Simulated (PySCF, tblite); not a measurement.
# Ge₃PH₉+ (doublet): geometry, infrared bands and EPR parameters

What infrared bands and EPR parameters should Ge₃PH₉+ (doublet) (`[PH2+][GeH2][GeH2][GeH3]`) show?

Computed with tblite 0.8.0 and PySCF 2.14.0, with density-fitted response routines of our own, on a single molecule in the gas phase. Atoms are numbered from 0 throughout.

## 1. The molecule as given

13 atoms, charge 1, multiplicity 2; geometry from: force field or distance geometry start.

Bonds of the start (Å): P0–Ge1 2.28, Ge1–Ge2 2.38, Ge2–Ge3 2.40, P0–H4 1.46, P0–H5 1.46, Ge1–H6 1.56, Ge1–H7 1.55, Ge2–H8 1.55, Ge2–H9 1.55, Ge3–H10 1.55, Ge3–H11 1.54, Ge3–H12 1.57.

## 2. Optimising the geometry with GFN2-xTB

What the job is given:

```
{"job": {"kind": "relax", "xc": "GFN2-xTB", "basis": "xTB"}, "charge": 1, "multiplicity": 2}
P      2.313200     0.982600    -1.011100
Ge     1.570200    -0.949200    -0.057700
Ge    -0.802700    -1.050800    -0.173500
Ge    -1.730600     0.915100     0.844700
H      1.391600     1.817800    -0.239700
H      1.407900     0.863800    -2.153200
H      2.013800    -0.985300     1.434600
H      2.186000    -2.161600    -0.796100
H     -1.316500    -2.315200     0.561100
H     -1.249500    -1.097900    -1.659700
H     -3.280400     0.823500     0.828100
H     -1.268900     2.161100     0.075800
H     -1.238700     0.996400     2.329000
```

Started as:

```bash
> OMP_NUM_THREADS=1 python probes_run.py task.json out
```

One launch serves the whole session: the jobs run in the order shown.

Standard output:

```text
step      E/eV     max force
  0    -337.86245    1.644
  1    -338.00177    1.070
  2    -338.12503    0.522
  3    -338.13839    0.443
  4    -338.17299    0.307
  5    -338.17878    0.274
  6    -338.20173    0.360
  7    -338.20670    0.294
  8    -338.21311    0.222
  9    -338.21652    0.177
 10    -338.21950    0.120
 11    -338.22105    0.105
 12    -338.22220    0.090
 13    -338.22320    0.084
 14    -338.22434    0.134
 15    -338.22588    0.153
 16    -338.22753    0.112
 17    -338.22859    0.091
 18    -338.22912    0.055
 19    -338.22964    0.085
 20    -338.23059    0.120
 21    -338.23190    0.127
 22    -338.23300    0.088
 23    -338.23355    0.044
 24    -338.23384    0.047
 25    -338.23416    0.052
 26    -338.23464    0.060
 27    -338.23512    0.046
 28    -338.23541    0.029
 29    -338.23555    0.028
 30    -338.23571    0.035
 31    -338.23604    0.054
 32    -338.23665    0.080
 33    -338.23752    0.083
 34    -338.23830    0.061
 35    -338.23875    0.053
 36    -338.23903    0.054
 37    -338.23937    0.053
 38    -338.23990    0.079
 39    -338.24047    0.076
 40    -338.24088    0.045
 41    -338.24112    0.044
 42    -338.24134    0.049
 43    -338.24165    0.063
 44    -338.24210    0.080
 45    -338.24261    0.073
 46    -338.24300    0.044
 47    -338.24319    0.029
 48    -338.24330    0.029
 49    -338.24341    0.034
 50    -338.24359    0.040
 51    -338.24388    0.048
 52    -338.24431    0.059
 53    -338.24483    0.063
 54    -338.24526    0.049
 55    -338.24550    0.028
 56    -338.24564    0.026
 57    -338.24580    0.038
 58    -338.24600    0.043
 59    -338.24625    0.043
 60    -338.24647    0.040
 61    -338.24661    0.024
 62    -338.24667    0.014
 63    -338.24671    0.013
 64    -338.24674    0.015
 65    -338.24678    0.018
 66    -338.24685    0.020
 67    -338.24694    0.029
 68    -338.24706    0.032
 69    -338.24715    0.022
 70    -338.24721    0.018
 71    -338.24724    0.017
 72    -338.24730    0.022
 73    -338.24740    0.033
 74    -338.24756    0.039
 75    -338.24774    0.029
 76    -338.24785    0.020
 77    -338.24790    0.016
 78    -338.24793    0.015
 79    -338.24797    0.017
 80    -338.24805    0.033
 81    -338.24819    0.050
 82    -338.24837    0.055
 83    -338.24852    0.038
 84    -338.24859    0.018
 85    -338.24863    0.021
 86    -338.24870    0.031
 87    -338.24884    0.046
 88    -338.24913    0.070
 89    -338.24960    0.079
 90    -338.25009    0.058
 91    -338.25042    0.030
 92    -338.25059    0.031
 93    -338.25071    0.039
 94    -338.25091    0.043
 95    -338.25150    0.045
 96    -338.25210    0.042
 97    -338.25241    0.031
 98    -338.25242    0.042
 99    -338.25258    0.029
100    -338.25264    0.028
101    -338.25283    0.029
102    -338.25311    0.045
103    -338.25363    0.067
104    -338.25445    0.077
105    -338.25458    0.124
106    -338.25580    0.045
107    -338.25615    0.046
108    -338.25657    0.057
109    -338.25689    0.059
110    -338.25770    0.047
111    -338.25851    0.060
112    -338.25946    0.101
113    -338.26049    0.094
114    -338.26097    0.250
115    -338.26314    0.185
116    -338.26571    0.074
117    -338.26768    0.151
118    -338.26861    0.230
119    -338.27207    0.107
120    -338.27384    0.073
121    -338.27599    0.131
122    -338.27756    0.061
123    -338.27889    0.058
124    -338.28100    0.081
125    -338.28221    0.099
126    -338.28334    0.109
127    -338.28503    0.112
128    -338.28620    0.107
129    -338.28755    0.113
130    -338.28955    0.056
131    -338.29027    0.077
132    -338.29087    0.046
133    -338.29140    0.062
134    -338.29185    0.046
135    -338.29250    0.048
136    -338.29379    0.064
137    -338.29494    0.103
138    -338.29623    0.099
139    -338.29738    0.085
140    -338.29838    0.058
141    -338.29924    0.067
142    -338.30012    0.055
143    -338.30085    0.045
144    -338.30154    0.051
145    -338.30216    0.043
146    -338.30244    0.048
147    -338.30297    0.040
148    -338.30322    0.037
149    -338.30372    0.037
150    -338.30406    0.046
151    -338.30458    0.049
152    -338.30509    0.058
153    -338.30583    0.055
154    -338.30665    0.073
155    -338.30764    0.095
156    -338.30886    0.128
157    -338.30994    0.118
158    -338.31201    0.109
159    -338.31414    0.092
160    -338.31585    0.105
161    -338.31735    0.079
162    -338.31883    0.099
163    -338.32078    0.095
164    -338.32102    0.144
165    -338.32252    0.110
166    -338.32367    0.073
167    -338.32644    0.082
168    -338.32871    0.128
169    -338.33024    0.081
170    -338.33102    0.084
171    -338.33179    0.072
172    -338.33248    0.054
173    -338.33324    0.058
174    -338.33370    0.033
175    -338.33408    0.033
176    -338.33455    0.042
177    -338.33486    0.053
178    -338.33528    0.053
179    -338.33570    0.050
180    -338.33619    0.051
181    -338.33679    0.050
182    -338.33749    0.043
183    -338.33812    0.036
184    -338.33850    0.031
185    -338.33866    0.024
186    -338.33877    0.018
187    -338.33886    0.017
188    -338.33894    0.019
189    -338.33901    0.020
190    -338.33910    0.020
191    -338.33921    0.031
192    -338.33936    0.035
193    -338.33951    0.034
194    -338.33963    0.024
195    -338.33974    0.020
196    -338.33985    0.020
197    -338.33997    0.022
198    -338.34010    0.019
199    -338.34021    0.019
200    -338.34030    0.018
201    -338.34035    0.019
202    -338.34038    0.014
203    -338.34039    0.013
204    -338.34041    0.009
```

The steps of the relaxation: (not every step is listed)

```
step  energy from step 0 (eV)  largest force (eV/Å)
   0                   0.0000                1.6437
   1                  -0.1393                1.0702
   2                  -0.2626                0.5216
   3                  -0.2759                0.4427
   4                  -0.3105                0.3066
   5                  -0.3163                0.2735
   6                  -0.3393                0.3600
   7                  -0.3442                0.2942
   8                  -0.3507                0.2218
  27                  -0.3727                0.0464
  46                  -0.3805                0.0444
  65                  -0.3843                0.0182
  84                  -0.3861                0.0180
 103                  -0.3912                0.0666
 122                  -0.4151                0.0613
 141                  -0.4368                0.0671
 160                  -0.4534                0.1054
 179                  -0.4732                0.0500
 198                  -0.4776                0.0188
 199                  -0.4778                0.0191
 200                  -0.4778                0.0183
 201                  -0.4779                0.0190
 202                  -0.4779                0.0145
 203                  -0.4779                0.0135
 204                  -0.4780                0.0092
```

Close pairs (by a distance rule), those that changed most:

```
   bond  before (Å)  after (Å)  change (Å)
Ge1–Ge2       2.378      2.529      +0.151
Ge3–H12       1.566      1.498      -0.068
  P0–H4       1.464      1.397      -0.066
  P0–H5       1.462      1.398      -0.064
Ge3–H10       1.553      1.497      -0.056
Ge2–Ge3       2.401      2.454      +0.054
 Ge1–H6       1.557      1.518      -0.039
Ge3–H11       1.535      1.498      -0.038
```

The next job starts from the end point, and lists it.

## 3. Vibrational analysis with GFN2-xTB

What the job is given:

```
{"job": {"kind": "ir", "xc": "GFN2-xTB", "basis": "xTB"}, "charge": 1, "multiplicity": 2}
P      2.910389    -0.307984    -1.521167
Ge     1.530369    -0.363031     0.328669
Ge    -0.799884     0.134745    -0.518437
Ge    -2.324488     0.274577     1.399559
H      2.581992     0.974380    -1.969136
H      2.069821    -0.973251    -2.418644
H      1.951416     0.620929     1.405051
H      1.549456    -1.707001     1.031842
H     -1.046680    -0.943763    -1.567189
H     -0.642140     1.376880    -1.390502
H     -2.594495    -1.123905     1.860585
H     -3.550581     0.959636     0.879424
H     -1.639562     1.078275     2.462219
```

Standard output:

```text
mode    cm-1     km/mol
  1      20.7      0.97
  2      29.7      0.13
  3      36.1      0.18
  4      61.4      0.61
  5      90.2     19.72
  6     166.6      5.87
  7     209.4     15.56
  8     216.9     15.26
  9     274.1      1.98
 10     324.1      3.33
 11     347.7     24.32
 12     385.4     13.98
 13     404.2      5.36
 14     431.6      0.17
 15     483.0    170.45
 16     488.9      3.19
 17     618.8      3.74
 18     653.5    529.60
 19     685.3    446.59
 20     784.6    106.34
 21     803.3    125.83
 22     840.9    269.69
 23     856.1    151.26
 24    1045.2     33.21
 25    1794.5    197.59
 26    1849.1    262.08
 27    1875.3    268.71
 28    1922.9    465.30
 29    1943.9     17.84
 30    2043.8    266.05
 31    2051.0    331.01
 32    2221.0     54.99
 33    2271.2     61.93
```

The strongest bands and the atoms that carry them (share of the mass-weighted mode):

```
cm⁻¹  km/mol                               atoms
 654   529.6  H5 31 %, H4 22 %, H7 15 %, H6 14 %
 685   446.6        H11 27 %, H12 27 %, H10 26 %
 841   269.7                    H6 48 %, H7 47 %
1849   262.1                    H6 51 %, H7 41 %
1875   268.7                    H8 53 %, H9 42 %
1923   465.3                    H7 52 %, H6 43 %
2044   266.1                  H11 54 %, H12 41 %
2051   331.0                  H10 66 %, H12 26 %
```

## 4. g tensor and hyperfine couplings: B3LYP/def2-TZVP-core+pcH-1

Same as in step 3 but for these lines:

```diff
@@ -1,2 +1,2 @@
-{"job": {"kind": "ir", "xc": "GFN2-xTB", "basis": "xTB"}, "charge": 1, "multiplicity": 2}
+{"job": {"kind": "epr", "basis": "pcH-1"}, "charge": 1, "multiplicity": 2}
 P      2.910389    -0.307984    -1.521167
```

Level: UKS B3LYP, def2-TZVP-core on Ge, pcH-1 on H P, non-relativistic, mean-field spin-orbit, GIAO.

Standard output:

```text
UKS, coarse grid
  cycle   1  E = -6577.48558043  |g| = 2.28e+00
  cycle   2  E = -6577.35204282  |g| = 1.50e+00
  cycle   3  E = -6577.55917555  |g| = 6.82e-01
  cycle   4  E = -6577.64655209  |g| = 1.96e-01
  cycle   5  E = -6577.67644300  |g| = 2.71e-02
  cycle   6  E = -6577.67700945  |g| = 8.73e-03
  cycle   7  E = -6577.67705029  |g| = 3.81e-03
  cycle   8  E = -6577.67706202  |g| = 1.49e-03
  cycle   9  E = -6577.67706374  |g| = 7.92e-04
UKS, final grid
  cycle   1  E = -6577.67715738  |g| = 4.79e-04
  cycle   2  E = -6577.67715733  |g| = 6.80e-04
  cycle   3  E = -6577.67715750  |g| = 7.92e-05
  cycle   4  E = -6577.67715750  |g| = 8.47e-05
  cycle   5  E = -6577.67715751  |g| = 2.21e-05
E = -6577.67715751 Eh   <S^2> = 0.7575 (exact 0.7500)
g shifts (ppm)      1          2          3
  rmc          -187       -187       -187
  gc             -8         44         81
  oz_so        2302      29366      79068
  total        2108      29224      78962
hyperfine (MHz)  atom isotope    a_iso     a_fc   dipolar eigenvalues
    0   31P     462.62     460.81   -176.75   -164.71    341.47
    1  73Ge      22.21      22.25    -25.61     10.91     14.70
    2  73Ge      11.52      11.57    -29.16     13.63     15.53
    3  73Ge      -4.09      -4.15    -12.29      5.76      6.53
    4    1H      16.38      16.25     -7.92      0.25      7.67
    5    1H      24.99      24.88     -7.83      0.03      7.81
    6    1H      -4.58      -4.68     -3.72      0.33      3.39
    7    1H       5.31       5.21     -3.69      0.21      3.48
    8    1H     -10.72     -10.87     -4.37      0.98      3.39
    9    1H     -12.63     -12.77     -4.35      0.85      3.50
   10    1H       5.93       5.88     -2.09      0.35      1.75
   11    1H      72.44      72.41     -2.12      0.17      1.95
   12    1H      -6.29      -6.33     -2.19     -0.03      2.22
```

Run time: 13 min. Hardware: 1 thread of Arm Neoverse V1, shared host; peak memory 1.6 GiB.

Principal g values 2.00443, 2.03154, 2.08128; g(iso) = 2.03908, against 2.00232 for a free electron.

Mean a(iso) over the nuclei that a row names, and the largest dipolar term of the row (other rows stand at the frozen geometry):

```
       nuclei  isotope  a(iso) (MHz)  a(iso) (G, at g = 2.0023)  largest dipolar term (MHz)
           P0      31P         462.6                      165.1                       341.5
H10, H11, H12       1H          24.0                        8.6                         2.2
          Ge1     73Ge          22.2                        7.9                       -25.6
       H4, H5       1H          20.7                        7.4                        -7.9
       H8, H9       1H         -11.7                       -4.2                        -4.4
          Ge2     73Ge          11.5                        4.1                       -29.2
          Ge3     73Ge          -4.1                       -1.5                       -12.3
       H6, H7       1H           0.4                        0.1                        -3.7
```

Mulliken spin populations:

P0 0.48; Ge1 0.15; Ge2 0.25; Ge3 0.10; H4 0.00; H5 0.00; H6 0.00; H7 0.00; H8 -0.01; H9 -0.01; H10 0.00; H11 0.03; H12 0.00

In first order the couplings over 0.8 MHz of 31P, 1H give 72 distinct lines over 213.9 G, if the averaged nuclei exchange fast; the same motion can average rows kept apart here too.

The fields below are evaluated on a grid from the run's orbitals.

ELF in a plane through or near 4 of the atoms.

Ten even steps from '0' (0.00) to '9' (1.00):
```
0000000000000000000000000000
0000000000000000000000000000
0000000000000000000000000000
0000000000000000000000000000
0000000000121000000000000000
0000343111233200001110000000
0014887532121210002332000000
0037999872463220013443100000
0058981386261554431222210000
0058917657425755742562210000
0036725135567322472662541000
0013444542133177283126993000
0000124420012156154599996000
0000001100002321221289995000
0000000000001332100059981000
0000000000000010000001100000
0000000000000000000000000000
0000000000000000000000000000
0000000000000000000000000000
0000000000000000000000000000
```
The map spans 12.4 Å across and 9.2 Å up, centred on the molecule. Atoms in the plane (x, y in Å): P0 (-3.3, 0.1), Ge1 (-1.2, 1.1), Ge2 (0.4, -0.8), Ge3 (2.7, 0.1).

On the surface of density 0.002 e/bohr³ the electrostatic potential runs from 3.55 to 5.42 V.

The spin density lies nearest to P0 37 %; Ge2 20 %; Ge1 16 %; Ge3 7 %.

## 5. Results

```
                                 quantity                 value
strongest single infrared mode (GFN2-xTB)  654 cm⁻¹, 530 km/mol
             zero-point energy (GFN2-xTB)         40.4 kcal/mol
                           g(iso) (B3LYP)               2.03908
                                     ⟨S²⟩    0.757 (exact 0.75)
       largest a(iso) (averaged by class)  31P on P0, 462.6 MHz
```

In words: The optimisation took 204 steps and gained 0.478 eV; among the close pairs (by a distance rule), Ge1–Ge2 changed most, from 2.378 to 2.529 Å. No mode is imaginary among the 33: a minimum at this level. The strongest single mode, at 654 cm⁻¹, is carried by H5, H4, H7, H6. GFN2-xTB is a fitted tight-binding method: band positions and strengths are rough. Its intensities can rank the bands wrongly. P0 carries the largest spin population, 0.48 e. The isotropic g lies 36.8 ppt above the free-electron value. The hyperfine terms hold no scalar relativity, which the heavier nuclei need.
